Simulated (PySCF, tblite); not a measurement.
# C8H5BrO: geometry, infrared bands and NMR shifts

What infrared bands and NMR shifts should C8H5BrO (`Brc1occ2ccccc12`) show?

Computed with tblite 0.8.0 and PySCF 2.14.0, with density-fitted response routines of our own, on a single molecule in the gas phase. Atoms are numbered from 0 throughout.

**1. Starting geometry**

15 atoms, charge 0, multiplicity 1; geometry from: force field or distance geometry start.

Bonds of the start (Å): Br0–C1 1.91, C1–O2 1.39, O2–C3 1.37, C3–C4 1.36, C4–C5 1.39, C5–C6 1.41, C6–C7 1.44, C7–C8 1.41, C8–C9 1.39, C9–C1 1.37, C9–C4 1.43, C3–H10 1.09, C5–H11 1.08, C6–H12 1.10, C7–H13 1.09, C8–H14 1.09.

**2. Relaxing the molecule with GFN2-xTB**

The job: settings as JSON, then the geometry in Å.

```
{"job": {"kind": "relax", "xc": "GFN2-xTB", "basis": "xTB"}, "charge": 0, "multiplicity": 1}
Br     3.185400     1.995700    -0.316500
C      2.013100     0.514900    -0.055600
O      2.481800    -0.760700     0.230600
C      1.382700    -1.566200     0.353200
C      0.240800    -0.844500     0.185400
C     -1.069900    -1.306500     0.230900
C     -1.966400    -0.241200    -0.014400
C     -1.563600     1.120400    -0.272800
C     -0.221900     1.556300    -0.326600
C      0.639800     0.499200    -0.080500
H      1.598900    -2.611200     0.578500
H     -1.378000    -2.324800     0.433900
H     -3.040900    -0.463600     0.012500
H     -2.355400     1.847700    -0.453400
H      0.049200     2.592500    -0.527000
```

Command:

```bash
OMP_NUM_THREADS=1 python probes_run.py task.json out
```

One launch serves the whole session: the jobs run in the order shown.

**Question.** This job is followed by: GFN2-xTB harmonic vibrations, gas phase; GIAO PBE0/pcSseg-1 NMR shielding, non-relativistic, gas phase. Predict these results of the whole session: strongest single infrared mode (GFN2-xTB); zero-point energy (GFN2-xTB); 13C shifts against TMS (PBE0/pcSseg-1); 1H shifts against TMS (PBE0/pcSseg-1); 79Br shifts against HBr (PBE0/pcSseg-1); 17O shifts against H2O (PBE0/pcSseg-1).

**Answer**, as computed:

| quantity | value |
| --- | --- |
| strongest single infrared mode (GFN2-xTB) | 1232 cm⁻¹, 63 km/mol |
| zero-point energy (GFN2-xTB) | 65.0 kcal/mol |
| 13C shifts against TMS (PBE0/pcSseg-1) | 140.4, 135.2, 132.0, 130.4, 130.0, 130.0, 124.9, 124.7 ppm |
| 1H shifts against TMS (PBE0/pcSseg-1) | 8.23, 7.84, 7.77, 7.32, 7.31 ppm |
| 79Br shifts against HBr (PBE0/pcSseg-1) | 512 ppm |
| 17O shifts against H2O (PBE0/pcSseg-1) | 333.1 ppm |

In words: Relaxing lowered the energy by 0.531 eV in 25 steps; the close pair that moved most is C5–C6, from 1.414 to 1.361 Å. No mode is imaginary among the 39: a minimum at this level. The strongest single mode, at 1232 cm⁻¹, is spread over several atoms, H10, O2, C3, C1 among them. Unscaled tight-binding wavenumbers are off by several per cent, some by more. Its intensities can rank the bands wrongly. C1 stands next to heavy halogen, whose spin-orbit shielding this run leaves out, so the computed shift lies too far downfield, most of all for carbon beside Br or I. At PBE0/pcSseg-1: The largest span, 1408 ppm, is at Br0, where the paramagnetic term is -1011 ppm. NICS(1)zz of -33 ppm above the planar ring from C1 marks a diatropic (aromatic) ring current. NICS(1)zz of -19 ppm above the planar ring from C4 marks a diatropic (aromatic) ring current. Spin-orbit coupling is left out, which matters for shieldings and couplings at and beside the heavy atoms.

Wall time with 15 atoms in the input: PBE0/pcSseg-1 NMR shielding in PySCF, 46 s, on one thread of Arm Neoverse V1. The hosts were shared with other jobs, which can slow a run.
